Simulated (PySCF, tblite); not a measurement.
# C5H9NP2S, a cluster of ions as drawn: infrared bands, interaction energy, NMR shifts and electronic excitations, part 3 of 4

tblite 0.8.0 and PySCF 2.14.0. Atoms count from 0, parts from 1. The steps go on from the part before.

## 6. TDDFT and polarisability: CAM-B3LYP/def2-SVP

Job settings and geometry (Å):

```
{"job": {"kind": "uv", "xc": "CAM-B3LYP", "basis": "def2-SVP", "nstates": 6, "ntriplets": 2, "ip": false}, "charge": 0, "multiplicity": 1, "parts": [{"atoms": "0-14", "charge": 1, "multiplicity": 1}, {"atoms": "15-17", "charge": -1, "multiplicity": 1}]}
C     -2.141646    -1.068629     0.304532
C     -1.223029    -0.352735     0.002239
P      0.203373     0.691196    -0.515509
C     -0.769334     2.224017    -0.400923
C      1.197700     0.194685     0.939169
P      2.115263    -1.305891     0.300891
H     -2.951937    -1.685958     0.568838
H      0.251830    -0.017635    -1.703905
H     -1.481732     2.209845    -1.227332
H     -0.144560     3.112147    -0.468888
H     -1.327624     2.204236     0.535480
H      0.549331    -0.041415     1.785828
H      1.918423     0.975870     1.195944
H      0.978447    -2.114746     0.268258
H      2.491192    -1.776736     1.557311
S      3.815210     3.175367    -1.533722
C      2.572338     2.256387    -1.340633
N      1.622970     1.542660    -1.250106
```

With the program's defaults for keys left out, this is: TDDFT CAM-B3LYP/def2-SVP, vertical, gas phase, core orbitals frozen in the response.

Output:

```text
coarse grid: 16944 points
cycle   1  E = -1330.5843323547  dE =  1.425e+00  |g| = 5.223e-01  |ddm| = 4.659e+00
cycle   2  E = -1330.6008372192  dE = -1.650e-02  |g| = 4.981e-01  |ddm| = 1.203e+00
cycle   3  E = -1330.6571481371  dE = -5.631e-02  |g| = 9.711e-02  |ddm| = 5.072e-01
cycle   4  E = -1330.6591076014  dE = -1.959e-03  |g| = 3.806e-02  |ddm| = 1.154e-01
cycle   5  E = -1330.6593779852  dE = -2.704e-04  |g| = 1.771e-02  |ddm| = 5.714e-02
cycle   6  E = -1330.6594587991  dE = -8.081e-05  |g| = 3.247e-03  |ddm| = 2.135e-02
cycle   7  E = -1330.6594616691  dE = -2.870e-06  |g| = 7.164e-04  |ddm| = 4.751e-03
final grid: 150984 points
cycle   8  E = -1330.8202301319  dE = -2.645e-05  |g| = 2.652e-03  |ddm| = 2.682e-02
cycle   9  E = -1330.8202296105  dE =  5.214e-07  |g| = 3.072e-03  |ddm| = 6.439e-03
cycle  10  E = -1330.8202319309  dE = -2.320e-06  |g| = 8.000e-04  |ddm| = 3.313e-03
cycle  11  E = -1330.8202320811  dE = -1.502e-07  |g| = 1.740e-04  |ddm| = 8.398e-04
cycle  12  E = -1330.8202320879  dE = -6.760e-09  |g| = 7.625e-05  |ddm| = 2.500e-04
cycle  13  E = -1330.8202320892  dE = -1.303e-09  |g| = 2.218e-05  |ddm| = 8.204e-05
cycle  14  E = -1330.8202320893  dE = -1.189e-10  |g| = 6.835e-06  |ddm| = 3.060e-05
converged SCF energy = -1330.8202320893

Static polarisability (au): isotropic 115.756, principal 74.163 98.544 174.560

Singlet excitations
state   eV       nm        f      main configurations
  1   5.1544    240.5   0.00004   H->L+1 0.35, H->L+2 0.15, H->L+3 0.12
  2   5.4331    228.2   0.00039   H-1->L+1 0.27, H->L 0.19, H->L+2 0.12
  3   5.4565    227.2   0.00064   H-1->L 0.28, H-1->L+2 0.18, H->L+1 0.13
  4   6.3400    195.6   0.00168   H-3->L+2 0.23, H-4->L+2 0.13, H-3->L 0.12
  5   6.6864    185.4   0.02150   H->L 0.16, H-3->L+2 0.10, H-3->L+1 0.09
  6   6.7268    184.3   0.09589   H->L 0.36, H-2->L 0.27

Triplet excitations (Tamm-Dancoff, eV): 4.5574 4.8271

== part 1 alone, relaxed ==
coarse grid: 13176 points
cycle   1  E = -839.6380599574  dE =  9.379e-01  |g| = 4.019e-01  |ddm| = 3.901e+00
cycle   2  E = -839.6586065157  dE = -2.055e-02  |g| = 3.281e-01  |ddm| = 1.074e+00
cycle   3  E = -839.6858355867  dE = -2.723e-02  |g| = 1.119e-01  |ddm| = 4.537e-01
cycle   4  E = -839.6886363427  dE = -2.801e-03  |g| = 4.115e-02  |ddm| = 1.136e-01
cycle   5  E = -839.6890495740  dE = -4.132e-04  |g| = 5.294e-03  |ddm| = 4.531e-02
cycle   6  E = -839.6890570978  dE = -7.524e-06  |g| = 2.023e-03  |ddm| = 8.288e-03
final grid: 117032 points
cycle   7  E = -839.7991078958  dE = -2.073e-05  |g| = 2.684e-03  |ddm| = 1.968e-02
cycle   8  E = -839.7991083009  dE = -4.050e-07  |g| = 2.476e-03  |ddm| = 5.334e-03
cycle   9  E = -839.7991098937  dE = -1.593e-06  |g| = 3.326e-04  |ddm| = 2.278e-03
cycle  10  E = -839.7991099145  dE = -2.087e-08  |g| = 1.797e-04  |ddm| = 4.045e-04
cycle  11  E = -839.7991099220  dE = -7.456e-09  |g| = 6.825e-05  |ddm| = 1.843e-04
cycle  12  E = -839.7991099233  dE = -1.288e-09  |g| = 1.042e-05  |ddm| = 7.141e-05
cycle  13  E = -839.7991099233  dE = -5.366e-11  |g| = 3.843e-06  |ddm| = 2.030e-05
converged SCF energy = -839.7991099233

Static polarisability (au): isotropic 78.274, principal 58.484 67.732 108.606

Singlet excitations
state   eV       nm        f      main configurations
  1   6.0041    206.5   0.00008   H-1->L+1 0.35, H-2->L 0.33, H-1->L 0.14
  2   6.2691    197.8   0.00587   H-2->L+1 0.26, H-1->L 0.24, H-1->L+1 0.23
  3   6.2706    197.7   0.00334   H-2->L 0.29, H-2->L+1 0.23, H-1->L+1 0.22
  4   6.5150    190.3   0.04346   H->L 0.84
  5   6.8000    182.3   0.01408   H->L+1 0.73, H->L+2 0.23
  6   7.2164    171.8   0.01875   H->L+2 0.71, H->L+1 0.23

Triplet excitations (Tamm-Dancoff, eV): 4.9136 5.3941

== part 2 alone, relaxed ==
coarse grid: 3776 points
cycle   1  E = -490.7544021893  dE =  2.610e-01  |g| = 4.764e-01  |ddm| = 2.300e+00
cycle   2  E = -490.6942826234  dE =  6.012e-02  |g| = 7.352e-01  |ddm| = 9.742e-01
cycle   3  E = -490.8079251262  dE = -1.136e-01  |g| = 7.936e-02  |ddm| = 5.330e-01
cycle   4  E = -490.8095816782  dE = -1.657e-03  |g| = 2.059e-02  |ddm| = 1.170e-01
cycle   5  E = -490.8096790149  dE = -9.734e-05  |g| = 8.391e-03  |ddm| = 3.659e-02
cycle   6  E = -490.8096991236  dE = -2.011e-05  |g| = 1.276e-03  |ddm| = 1.073e-02
cycle   7  E = -490.8096997029  dE = -5.792e-07  |g| = 1.548e-04  |ddm| = 3.595e-03
final grid: 33952 points
cycle   8  E = -490.8599309780  dE = -3.629e-06  |g| = 7.734e-04  |ddm| = 7.707e-03
cycle   9  E = -490.8599309476  dE =  3.037e-08  |g| = 8.391e-04  |ddm| = 1.627e-03
cycle  10  E = -490.8599311351  dE = -1.875e-07  |g| = 2.141e-04  |ddm| = 1.036e-03
cycle  11  E = -490.8599311434  dE = -8.214e-09  |g| = 7.715e-05  |ddm| = 1.785e-04
cycle  12  E = -490.8599311449  dE = -1.592e-09  |g| = 6.214e-06  |ddm| = 8.215e-05
cycle  13  E = -490.8599311450  dE = -1.091e-11  |g| = 1.610e-06  |ddm| = 1.316e-05
converged SCF energy = -490.8599311450

Static polarisability (au): isotropic 26.989, principal 16.295 16.295 48.376

Singlet excitations
state   eV       nm        f      main configurations
  1   6.3657    194.8   0.00000   H-1->L 0.49, H->L+1 0.49
  2   6.6196    187.3   0.00000   H->L 0.49, H-1->L+1 0.49
  3   6.6196    187.3   0.00000   H->L+1 0.49, H-1->L 0.49
  4   8.1136    152.8   0.00206   H->L+2 0.98
  5   8.1136    152.8   0.00206   H-1->L+2 0.98
  6   9.3000    133.3   0.63043   H-1->L+1 0.42, H->L 0.42

Triplet excitations (Tamm-Dancoff, eV): 5.5628 5.9250
```

It took 1.7 min on 1 thread of Intel Xeon Platinum 8488C, shared host; peak memory 0.95 GiB.

Frontier orbitals and where they lie:

```
orbital     eV                       atoms
 HOMO−3  -9.53            C0 47 %, C1 42 %
 HOMO−2  -8.98     P5 71 %, C0 7 %, C1 5 %
 HOMO−1  -7.82          S15 65 %, N17 27 %
   HOMO  -7.77          S15 64 %, N17 27 %
   LUMO   1.12  P2 22 %, P5 18 %, H14 10 %
 LUMO+1   1.39  C16 18 %, P2 14 %, H7 11 %
 LUMO+2   1.66  C0 22 %, C1 18 %, C16 17 %
```

With each of the 6 states as a Gaussian band of 0.4 eV half-width at 1/e, the curve within the window shown has maxima at 184 nm (ε 4,800) L/(mol cm). Beyond the last state computed it falls off for lack of states. The curve at chosen wavelengths:

| nm | ε (L/mol/cm) |
| --- | --- |
| 176 | 2638 |
| 180 | 4124 |
| 184 | 4773 |
| 187 | 4473 |
| 191 | 3344 |
| 195 | 2038 |
| 199 | 1044 |
| 203 | 465 |
| 206 | 238 |
| 210 | 98 |
| 214 | 50 |
| 218 | 40 |
| 222 | 41 |
| 225 | 43 |
| 229 | 43 |
| 233 | 39 |
| 237 | 32 |
| 241 | 24 |
| 244 | 19 |
| 248 | 13 |
| 252 | 8 |
| 256 | 5 |
| 260 | 3 |
| 263 | 2 |
| 267 | 1 |
| 271 | 1 |

Further results of this job:

```
           property  computed
  dipole moment (D)      4.68
polarisability (Å³)     17.15
 HOMO–LUMO gap (eV)      8.89
      −ε(HOMO) (eV)      7.77
```

Against the parts alone, each relaxed by itself:

```
part  S1 alone (eV)      f  α alone (Å³)
   1           6.00  0.000         11.60
   2           6.37  0.000          4.00
```

## 7. Nuclear shieldings: WP04/pcSseg-1 in dimethylsulfoxide

The job, as its differences from that of step 6:

```diff
@@ -1,2 +1,2 @@
-{"job": {"kind": "uv", "xc": "CAM-B3LYP", "basis": "def2-SVP", "nstates": 6, "ntriplets": 2, "ip": false}, "charge": 0, "multiplicity": 1, "parts": [{"atoms": "0-14", "charge": 1, "multiplicity": 1}, {"atoms": "15-17", "charge": -1, "multiplicity": 1}]}
+{"job": {"kind": "nmr", "xc": "WP04", "basis": "pcSseg-1", "pop": false, "solvent": "dimethylsulfoxide", "scf": {"guess": "sap"}}, "charge": 0, "multiplicity": 1, "parts": [{"atoms": "0-14", "charge": 1, "multiplicity": 1}, {"atoms": "15-17", "charge": -1, "multiplicity": 1}]}
 C     -2.141646    -1.068629     0.304532
```

Level: GIAO WP04/pcSseg-1 NMR shielding, non-relativistic, IEF-PCM dimethylsulfoxide.

Output:

```text
final grid: 150984 points
cycle   1  E = -1270.1982043961  dE =  6.714e+01  |g| = 1.130e+01  |ddm| = 2.556e+01
cycle   2  E = -1102.1767204201  dE =  1.680e+02  |g| = 1.754e+01  |ddm| = 3.630e+01
cycle   3  E = -1330.0139074510  dE = -2.278e+02  |g| = 6.264e+00  |ddm| = 2.906e+01
cycle   4  E = -1328.9132866833  dE =  1.101e+00  |g| = 6.704e+00  |ddm| = 1.313e+01
cycle   5  E = -1340.8505621640  dE = -1.194e+01  |g| = 4.034e+00  |ddm| = 1.155e+01
cycle   6  E = -1340.9412874617  dE = -9.073e-02  |g| = 4.180e+00  |ddm| = 6.936e+00
cycle   7  E = -1348.1032873776  dE = -7.162e+00  |g| = 1.146e+00  |ddm| = 4.284e+00
cycle   8  E = -1348.4221825088  dE = -3.189e-01  |g| = 5.184e-01  |ddm| = 1.424e+00
cycle   9  E = -1348.4553354441  dE = -3.315e-02  |g| = 3.621e-01  |ddm| = 8.454e-01
cycle  10  E = -1348.4857857873  dE = -3.045e-02  |g| = 9.944e-02  |ddm| = 3.263e-01
cycle  11  E = -1348.4878796672  dE = -2.094e-03  |g| = 4.077e-02  |ddm| = 9.310e-02
cycle  12  E = -1348.4880499940  dE = -1.703e-04  |g| = 3.302e-02  |ddm| = 4.761e-02
cycle  13  E = -1348.4882795614  dE = -2.296e-04  |g| = 1.574e-02  |ddm| = 2.658e-02
cycle  14  E = -1348.4883248781  dE = -4.532e-05  |g| = 8.451e-03  |ddm| = 1.924e-02
cycle  15  E = -1348.4883421758  dE = -1.730e-05  |g| = 1.924e-03  |ddm| = 8.732e-03
cycle  16  E = -1348.4883430086  dE = -8.329e-07  |g| = 7.698e-04  |ddm| = 2.537e-03
cycle  17  E = -1348.4883431474  dE = -1.388e-07  |g| = 2.376e-04  |ddm| = 8.905e-04
cycle  18  E = -1348.4883431602  dE = -1.283e-08  |g| = 3.342e-05  |ddm| = 2.190e-04
cycle  19  E = -1348.4883431604  dE = -2.130e-10  |g| = 1.966e-05  |ddm| = 4.888e-05
converged SCF energy = -1348.4883431604

GIAO shielding tensors (ppm)
atom      isotropic    diamagn.    paramagn.     s11        s22        s33       span
  0 C       97.438     259.717    -162.279     16.476     30.701    245.137    228.661
  1 C       78.398     277.707    -199.309    -34.228    -26.251    295.673    329.901
  2 P      450.706     960.757    -510.051    239.236    501.495    611.387    372.151
  3 C      145.643     251.860    -106.218    101.723    158.645    176.561     74.837
  4 C      140.694     259.221    -118.527     93.546    156.880    171.654     78.108
  5 P      457.370     968.159    -510.788    410.594    429.963    531.554    120.961
  6 H       30.295      36.079      -5.784     25.005     25.494     40.386     15.381
  7 H       26.146      27.532      -1.385     20.489     28.605     29.344      8.854
  8 H       29.007      27.534       1.473     26.148     27.318     33.555      7.407
  9 H       30.062      28.424       1.638     25.335     29.472     35.379     10.043
 10 H       29.738      30.197      -0.459     26.066     28.783     34.365      8.299
 11 H       29.146      33.700      -4.554     25.484     27.483     34.470      8.986
 12 H       29.705      31.830      -2.125     26.796     27.947     34.372      7.576
 13 H       28.816      31.279      -2.463     23.373     28.734     34.341     10.969
 14 H       28.960      29.214      -0.255     24.098     26.291     36.489     12.392
 15 S      742.264    1060.370    -318.106    606.585    612.238   1007.969    401.384
 16 C       41.222     267.396    -226.173    -78.450    -73.578    275.695    354.145
 17 N       77.580     341.366    -263.786    -61.478    -57.336    351.555    413.032

== part 1 alone, relaxed ==
final grid: 117032 points
cycle   1  E = -840.0758997606  dE =  7.987e+00  |g| = 4.675e+00  |ddm| = 1.223e+01
cycle   2  E = -820.2299221659  dE =  1.985e+01  |g| = 8.921e+00  |ddm| = 1.450e+01
cycle   3  E = -847.7991323671  dE = -2.757e+01  |g| = 2.845e+00  |ddm| = 1.112e+01
cycle   4  E = -850.6492188202  dE = -2.850e+00  |g| = 1.500e+00  |ddm| = 7.119e+00
cycle   5  E = -851.3415915239  dE = -6.924e-01  |g| = 6.388e-01  |ddm| = 2.573e+00
cycle   6  E = -851.4110111637  dE = -6.942e-02  |g| = 3.560e-01  |ddm| = 5.704e-01
cycle   7  E = -851.4380043922  dE = -2.699e-02  |g| = 1.266e-01  |ddm| = 3.168e-01
cycle   8  E = -851.4420154523  dE = -4.011e-03  |g| = 1.775e-02  |ddm| = 9.418e-02
cycle   9  E = -851.4420914124  dE = -7.596e-05  |g| = 5.613e-03  |ddm| = 2.380e-02
cycle  10  E = -851.4420985617  dE = -7.149e-06  |g| = 1.751e-03  |ddm| = 6.455e-03
cycle  11  E = -851.4420993393  dE = -7.776e-07  |g| = 4.345e-04  |ddm| = 2.080e-03
cycle  12  E = -851.4420993848  dE = -4.548e-08  |g| = 1.275e-04  |ddm| = 4.660e-04
cycle  13  E = -851.4420993890  dE = -4.156e-09  |g| = 2.046e-05  |ddm| = 1.648e-04
cycle  14  E = -851.4420993891  dE = -9.709e-11  |g| = 3.195e-06  |ddm| = 2.803e-05
converged SCF energy = -851.4420993891

GIAO shielding tensors (ppm)
atom      isotropic    diamagn.    paramagn.     s11        s22        s33       span
  0 C       68.559     256.338    -187.779    -15.938    -13.506    235.122    251.060
  1 C      112.996     265.989    -152.993     19.099     26.852    293.036    273.938
  2 P      317.616     971.007    -653.391    268.395    318.871    365.582     97.187
  3 C      165.075     254.533     -89.459    157.321    160.041    177.861     20.540
  4 C      156.708     261.304    -104.596    140.538    158.687    170.898     30.360
  5 P      448.630     967.637    -519.008    397.858    417.888    530.143    132.284
  6 H       28.695      33.391      -4.695     23.907     24.005     38.175     14.268
  7 H       25.841      28.705      -2.863     21.784     24.386     31.354      9.571
  8 H       29.548      27.255       2.293     25.096     26.924     36.625     11.530
  9 H       29.337      28.931       0.406     23.715     28.589     35.706     11.991
 10 H       29.679      29.668       0.011     25.891     27.283     35.862      9.970
 11 H       28.587      31.591      -3.003     22.627     28.065     35.070     12.443
 12 H       29.445      32.400      -2.955     24.853     28.266     35.217     10.364
 13 H       28.974      29.148      -0.174     23.911     27.339     35.673     11.763
 14 H       28.703      28.015       0.687     23.916     26.347     35.845     11.929

== part 2 alone, relaxed ==
final grid: 33952 points
cycle   1  E = -493.5103506345  dE =  2.317e+00  |g| = 3.458e+00  |ddm| = 9.322e+00
cycle   2  E = -482.3496263077  dE =  1.116e+01  |g| = 7.185e+00  |ddm| = 1.164e+01
cycle   3  E = -496.3124943565  dE = -1.396e+01  |g| = 1.655e+00  |ddm| = 6.309e+00
cycle   4  E = -496.8487698739  dE = -5.363e-01  |g| = 9.893e-01  |ddm| = 2.105e+00
cycle   5  E = -496.9778407298  dE = -1.291e-01  |g| = 6.471e-01  |ddm| = 9.973e-01
cycle   6  E = -497.0689664559  dE = -9.113e-02  |g| = 9.096e-02  |ddm| = 4.190e-01
cycle   7  E = -497.0712592008  dE = -2.293e-03  |g| = 2.209e-02  |ddm| = 1.096e-01
cycle   8  E = -497.0713646595  dE = -1.055e-04  |g| = 5.895e-03  |ddm| = 2.145e-02
cycle   9  E = -497.0713732475  dE = -8.588e-06  |g| = 8.486e-04  |ddm| = 4.752e-03
cycle  10  E = -497.0713734390  dE = -1.915e-07  |g| = 6.947e-05  |ddm| = 9.411e-04
cycle  11  E = -497.0713734403  dE = -1.271e-09  |g| = 9.876e-06  |ddm| = 9.531e-05
cycle  12  E = -497.0713734403  dE = -2.751e-11  |g| = 8.624e-07  |ddm| = 1.091e-05
converged SCF energy = -497.0713734403

GIAO shielding tensors (ppm)
atom      isotropic    diamagn.    paramagn.     s11        s22        s33       span
  0 S      772.778    1061.113    -288.334    624.625    624.651   1069.059    444.434
  1 C       39.895     262.616    -222.721    -86.672    -86.672    293.028    379.700
  2 N       23.407     344.748    -321.342   -139.518   -139.516    349.254    488.772
```

It took 2.4 min on 1 thread of Intel Xeon Platinum 8488C, shared host; peak memory 1.1 GiB.

In short: δ C16 134.7, C1 97.5, C0 78.5, C4 35.2, H7 5.83, H13 3.16 ppm.

(Part 3 of 4 ends here.)
